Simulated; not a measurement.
# GdO (zincblende): one cell, many starting occupations (series 2)

Program: an electronic-structure code. Level of theory: DFT PBE+U (U_eff = 6 eV on Gd f, around-mean-field double counting), plane waves, PAW. These are calculated values, not measurements.

## 1. Starting point

It takes space group F-43m (No. 216, cubic). The conventional cell has a = 5.400 Å, b = 5.400 Å, c = 5.400 Å, α = 90.00°, β = 90.00°, γ = 90.00°. Gd (site symmetry -43m) has 4 O at 2.34 Å as nearest neighbours. O (site symmetry -43m) has 4 Gd at 2.34 Å as nearest neighbours.

As a file:

```
CELL_PARAMETERS angstrom
0.00000 2.70000 2.70000
2.70000 0.00000 2.70000
2.70000 2.70000 0.00000
ATOMIC_POSITIONS crystal
Gd 0.00000 0.00000 0.00000
O 0.25000 0.25000 0.25000
```

Magnetic order typed: ferromagnetic.

The runs: random orbitals: single harmonics, lower spin; random orbitals: fully mixed, high spin; random orbitals: single harmonics, high spin; random orbitals: fully mixed, one electron fewer; random orbitals: mixed in pairs, high spin.

An earlier series on this cell reached its lowest free state from «from atoms, default search»; it joins the table at the end.

## 2. Random orbitals: single harmonics, lower spin

Input file input.yaml:

```yaml
crystal:
  lattice:
    - [0.0, 2.7, 2.7]
    - [2.7, 0.0, 2.7]
    - [2.7, 2.7, 0.0]
  atoms:
    - { symbol: Gd, position: [0.0, 0.0, 0.0], spin: 5.0 }
    - { symbol: O, position: [0.25, 0.25, 0.25] }
basis:
  ecutwfc: 420
  ecutrho_ratio: 4
kpoints:
  mp_grid: { grid: [6, 6, 6] }
hamiltonian:
  xc: pbe
  hubbard:
    sites:
      - { site: 0, l: f, u_eff: 6.0, starting_ns: [{ spin: up, occupation_matrix: s0up }, { spin: down, occupation_matrix: s0down }] }
    double_counting: amf
    occupation_matrices:
      s0up:
        matrix:
          - [0.97, 0.0, 0.0, 0.0, 0.0, 0.0, 0.0]
          - [0.0, 0.97, 0.0, 0.0, 0.0, 0.0, 0.0]
          - [0.0, 0.0, 0.97, 0.0, 0.0, 0.0, 0.0]
          - [0.0, 0.0, 0.0, 0.97, 0.0, 0.0, 0.0]
          - [0.0, 0.0, 0.0, 0.0, 0.97, 0.0, 0.0]
          - [0.0, 0.0, 0.0, 0.0, 0.0, 0.02, 0.0]
          - [0.0, 0.0, 0.0, 0.0, 0.0, 0.0, 0.97]
      s0down:
        matrix:
          - [0.02, 0.0, 0.0, 0.0, 0.0, 0.0, 0.0]
          - [0.0, 0.02, 0.0, 0.0, 0.0, 0.0, 0.0]
          - [0.0, 0.0, 0.02, 0.0, 0.0, 0.0, 0.0]
          - [0.0, 0.0, 0.0, 0.02, 0.0, 0.0, 0.0]
          - [0.0, 0.0, 0.0, 0.0, 0.02, 0.0, 0.0]
          - [0.0, 0.0, 0.0, 0.0, 0.0, 0.97, 0.0]
          - [0.0, 0.0, 0.0, 0.0, 0.0, 0.0, 0.02]
    ns_hold: { iters: 12 }
scf:
  occupations: { method: gaussian, width: 0.05 }
  lower_state_search: "off"
  max_iter: 150
output:
  forces: true
  stress: true
  eigenvalues: true
  populations: true
  hubbard: { sites: [{ site: 0, l: f }] }
magnetization:
  spin_polarized: true
```

The typed matrices put 0.97 on the chosen orbitals and 0.02 on the others, and are held for 12 cycles.

Launch:

```sh
$ dft run input.yaml --threads 2 --pin off --max-ram 3072MiB --backend cpu --events-out ev --progress --plain --runs-dir out
```

Q: Estimate wall time and peak memory on 2 threads of Arm Neoverse V2, shared host.

About 31 s, with a peak of 0.38 GiB.
